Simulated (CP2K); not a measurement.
# CH4GeO (SMILES [CH3][Ge][OH]) at MNDO

What is the vertical singlet–triplet gap of CH4GeO at MNDO? 

The results are computed with CP2K 2026.2.

2 further runs of the same task are left out: 1 that didn't finish, 1 set aside as unsound or not needed.

## (1) The molecule

CH4GeO: 7 atoms, total charge 0, spin state singlet. As SMILES, `[CH3][Ge][OH]`. The shape comes from GFN2-xTB, which is rough for such elements, and wasn't checked as a minimum. This is one conformer, not always the lowest.

Bond lengths: C1–Ge2 2.060 Å, Ge2–O3 1.768 Å, C1–H4 1.091 Å, C1–H5 1.088 Å, C1–H6 1.091 Å, O3–H7 0.955 Å. Angles: C1–Ge2–O3 98.4°, Ge2–C1–H4 110.1°, Ge2–C1–H5 112.6°, Ge2–C1–H6 110.7°, Ge2–O3–H7 124.5°, H4–C1–H5 107.7°, H4–C1–H6 107.7°, H5–C1–H6 107.9°.

## (2) Energy and gradient at MNDO

job.inp reads:

```
&GLOBAL
  PROJECT_NAME job
  RUN_TYPE ENERGY_FORCE
  PRINT_LEVEL MEDIUM
&END GLOBAL

&FORCE_EVAL
  METHOD Quickstep
  &DFT
    &QS
      METHOD MNDO
      EPS_DEFAULT 1.0E-10
      &SE
        &COULOMB
          CUTOFF [angstrom] 50
          RC_RANGE [angstrom] 0
        &END COULOMB
        &EXCHANGE
          CUTOFF [angstrom] 50
          RC_RANGE [angstrom] 0
        &END EXCHANGE
      &END SE
    &END QS
    &POISSON
      PERIODIC NONE
      POISSON_SOLVER ANALYTIC
    &END POISSON
    # SCF settings
    &SCF
      SCF_GUESS ATOMIC
      EPS_SCF 1.0E-06
      MAX_SCF 150
      ADDED_MOS 8
      &DIAGONALIZATION
        ALGORITHM STANDARD
      &END DIAGONALIZATION
      &MIXING
        METHOD DIRECT_P_MIXING
        ALPHA 0.4
      &END MIXING
    &END SCF
    # extra output
    &PRINT
      &MOMENTS
        PERIODIC F
        REFERENCE COM
        MAX_MOMENT 1
      &END MOMENTS
      &MO ON
        ENERGIES T
        OCCUPATION_NUMBERS T
        NDIGITS 6
        &EACH
          QS_SCF 0
        &END EACH
        ADD_LAST NUMERIC
      &END MO
      &HIRSHFELD OFF
      &END HIRSHFELD
    &END PRINT
  &END DFT
  &SUBSYS
    &CELL
      ABC 15 14.5 14
      PERIODIC NONE
    &END CELL
    &COORD
      SCALED T
      C    0.43481500   0.53257552   0.46883750
      Ge   0.57093233   0.53194517   0.44945250
      O    0.59833767   0.44597897   0.53407679
      H    0.40675167   0.46609207   0.44805107
      H    0.40166233   0.58559759   0.42685393
      H    0.41827367   0.54415000   0.54377393
      H    0.55596900   0.41440241   0.57314607
    &END COORD
  &END SUBSYS
  # extra output
  &PRINT
    &FORCES ON
    &END FORCES
  &END PRINT
&END FORCE_EVAL
```

The run is started by

```sh
$ OMP_NUM_THREADS=1 cp2k.psmp -i job.inp > job.out 2>&1
```

The program printed:

```text
CP2K| version string:                                       CP2K version 2026.2
[...]
 GLOBAL| Method name                                                        CP2K
[...]
 GLOBAL| Run type                                                   ENERGY_FORCE
[...]
 *** WARNING in qs_environment.F:2210 :: More added MOs requested than     ***
 *** available. The full set of unoccupied MOs will be used. Use           ***
 *** 'ADDED_MOS -1' to always use all available MOs and to get rid of this ***
[...]
                             - Atoms:                                          7
[...]
                             - Spherical basis functions:                     16
[...]
 Number of electrons:                                                         18
[...]
     1 P_Mix/Diag. 0.40E+00    0.0     0.83540694       -17.1699163426 -1.72E+01
[...]
    17 DIIS/Diag.  0.13E-06    0.0     0.00000020       -21.5516730678 -1.32E-12
  *** SCF run converged in    17 steps ***
  Core-core repulsion energy [eV]:                            774.91640843304276
  Core Hamiltonian energy [eV]:                              -958.19108167704258
  Two-electron integral energy [eV]:                         -806.35235071194325
  Electronic energy [eV]:                                   -1361.36725703301408
  Total energy [eV]:                                         -586.45084859997132
  Atomic reference energy [eV]:                               585.15488620832161
  Heat of formation [kcal/mol]:                               -29.88560508881221
[...]
 SE_DIPOLE| Moment [Debye]          0.46449428      -0.37426746       0.30481966
 SE_DIPOLE| Derivative [a.u.]       0.00000000       0.00000000       0.00000000
 ENERGY| Total FORCE_EVAL ( QS ) energy [hartree]            -21.551673067839044
 FORCES| Atomic forces [hartree/bohr]
 FORCES|   Atom     x               y               z               |f|
 FORCES|      1  4.42532817E-02 -1.48582270E-03 -5.42039979E-03   4.46087586E-02
 FORCES|      2 -3.54200567E-02 -2.96997692E-03  8.07844027E-03   3.64508213E-02
 FORCES|      3 -1.64355086E-02 -8.90888802E-03  1.11918951E-02   2.17888215E-02
 FORCES|      4 -3.91981960E-03 -9.33505406E-03 -3.36441338E-03   1.06689970E-02
 FORCES|      5 -3.17277466E-03  8.33897084E-03 -6.39363460E-03   1.09764975E-02
 FORCES|      6 -2.25533378E-03  2.46294715E-03  1.02216994E-02   1.07534077E-02
 FORCES|      7  1.69502115E-02  1.18978237E-02 -1.43135870E-02   2.51743253E-02
 FORCES| Sum     2.22044605E-16  3.60822483E-16  2.49800181E-16
 FORCES| Total atomic force                                       4.91830053E-16
[...]
```

Run time: 0.44 s. Hardware: 1 thread of Arm Neoverse N1, shared host; peak memory 0.14 GiB.

## (3) The triplet

mol.inp reads:

```
&GLOBAL
   PROJECT mol
   RUN_TYPE ENERGY_FORCE
   PRINT_LEVEL MEDIUM
&END GLOBAL

&FORCE_EVAL
   METHOD Quickstep
   &DFT
      MULTIPLICITY 3
      UNRESTRICTED_KOHN_SHAM T
      &QS
         METHOD MNDO
         EPS_DEFAULT 1.0E-10
         &SE
            &COULOMB
               CUTOFF [angstrom] 50
               RC_RANGE [angstrom] 0
            &END COULOMB
            &EXCHANGE
               CUTOFF [angstrom] 50
               RC_RANGE [angstrom] 0
            &END EXCHANGE
         &END SE
      &END QS
      ! isolated system
      &POISSON
         PERIODIC NONE
         POISSON_SOLVER ANALYTIC
      &END POISSON
      &SCF
         SCF_GUESS ATOMIC
         EPS_SCF 1.0E-06
         MAX_SCF 80
         ADDED_MOS 8
         &DIAGONALIZATION
            ALGORITHM STANDARD
         &END DIAGONALIZATION
         &MIXING
            METHOD DIRECT_P_MIXING
            ALPHA 0.4
         &END MIXING
      &END SCF
      ! extra output
      &PRINT
         &MOMENTS
            PERIODIC F
            REFERENCE COM
            MAX_MOMENT 1
         &END MOMENTS
         &MO ON
            ENERGIES T
            OCCUPATION_NUMBERS T
            NDIGITS 6
            &EACH
               QS_SCF 0
            &END EACH
            ADD_LAST NUMERIC
         &END MO
         &HIRSHFELD OFF
         &END HIRSHFELD
      &END PRINT
   &END DFT
   &SUBSYS
      ! vacuum box
      &CELL
         ABC 15 14.5 14
         PERIODIC NONE
      &END CELL
      &COORD
         SCALED T
         C    0.43481500   0.53257552   0.46883750
         Ge   0.57093233   0.53194517   0.44945250
         O    0.59833767   0.44597897   0.53407679
         H    0.40675167   0.46609207   0.44805107
         H    0.40166233   0.58559759   0.42685393
         H    0.41827367   0.54415000   0.54377393
         H    0.55596900   0.41440241   0.57314607
      &END COORD
   &END SUBSYS
   ! extra output
   &PRINT
      &FORCES ON
      &END FORCES
   &END PRINT
&END FORCE_EVAL
```

The run is started by

```sh
$ OMP_NUM_THREADS=1 cp2k.psmp -i mol.inp > mol.out 2>&1
```

The program printed:

```text
CP2K| version string:                                       CP2K version 2026.2
[...]
 GLOBAL| Method name                                                        CP2K
[...]
 GLOBAL| Run type                                                   ENERGY_FORCE
[...]
 *** WARNING in qs_environment.F:2210 :: More added MOs requested than     ***
 *** available. The full set of unoccupied MOs will be used. Use           ***
 *** 'ADDED_MOS -1' to always use all available MOs and to get rid of this ***
[...]
                             - Atoms:                                          7
[...]
                             - Spherical basis functions:                     16
[...]
 Number of electrons:                                                         10
[...]
     1 P_Mix/Diag. 0.40E+00    0.0     0.41736160       -17.1699163426 -1.72E+01
[...]
    17 DIIS/Diag.  0.22E-06    0.0     0.00000029       -21.5306136833 -3.41E-12
  *** SCF run converged in    17 steps ***
  Core-core repulsion energy [eV]:                            774.91640843304276
  Core Hamiltonian energy [eV]:                              -949.34989789193492
  Two-electron integral energy [eV]:                         -822.88860828871339
  Electronic energy [eV]:                                   -1360.79420203629161
  Total energy [eV]:                                         -585.87779360324885
  Atomic reference energy [eV]:                               585.15488620832161
  Heat of formation [kcal/mol]:                               -16.67064187956488
[...]
 SE_DIPOLE| Moment [Debye]          0.02106345      -1.30386927       1.29028640
 SE_DIPOLE| Derivative [a.u.]       0.00000000       0.00000000       0.00000000
 ENERGY| Total FORCE_EVAL ( QS ) energy [hartree]            -21.530613683291381
 FORCES| Atomic forces [hartree/bohr]
 FORCES|   Atom     x               y               z               |f|
 FORCES|      1  3.82146327E-02  5.21822268E-03 -1.15658327E-02   4.02660711E-02
 FORCES|      2 -4.97709186E-02 -1.03581684E-03  8.30048202E-03   5.04689534E-02
 FORCES|      3  2.21696228E-03 -2.22264282E-02  2.18251339E-02   3.12292411E-02
 FORCES|      4 -2.35210192E-03 -9.17933963E-03 -3.51565925E-03   1.01070530E-02
 FORCES|      5 -3.52534636E-03  9.14065122E-03 -7.00571146E-03   1.20440676E-02
 FORCES|      6 -3.68406060E-04  2.46271550E-03  9.76794261E-03   1.00803469E-02
 FORCES|      7  1.55851780E-02  1.56199953E-02 -1.78063551E-02   2.83539822E-02
 FORCES| Sum     5.55111512E-17  2.22044605E-16 -1.94289029E-16
 FORCES| Total atomic force                                       3.00222453E-16
[...]
```

Wall time 0.44 s (1 thread of Arm Neoverse N1, shared host); peak memory 0.14 GiB.

## (4) Results

Level: MNDO.

```
                                          quantity           value
                             singlet: total energy    -21.55167 Eh
                            singlet: dipole moment          0.67 D
                              singlet: HOMO energy        -7.71 eV
                              singlet: LUMO energy         0.49 eV
                            singlet: HOMO–LUMO gap         8.20 eV
singlet: heat of formation at this unrelaxed shape  -29.9 kcal/mol
                 singlet: largest force on an atom      2.294 eV/Å
                             triplet: total energy    -21.53061 Eh
                            triplet: dipole moment          1.83 D
       triplet: HOMO energy (highest over α and β)        -7.10 eV
        triplet: LUMO energy (lowest over α and β)        -0.02 eV
triplet: heat of formation at this unrelaxed shape  -16.7 kcal/mol
                 triplet: largest force on an atom      2.595 eV/Å
  vertical energy of the triplet above the singlet        0.573 eV
```

**Reading.** At this shape the triplet lies 0.57 eV (13.2 kcal/mol) above the singlet. The largest force (singlet) is 2.29 eV/Å: the shape isn't a stationary point for this species at this level.
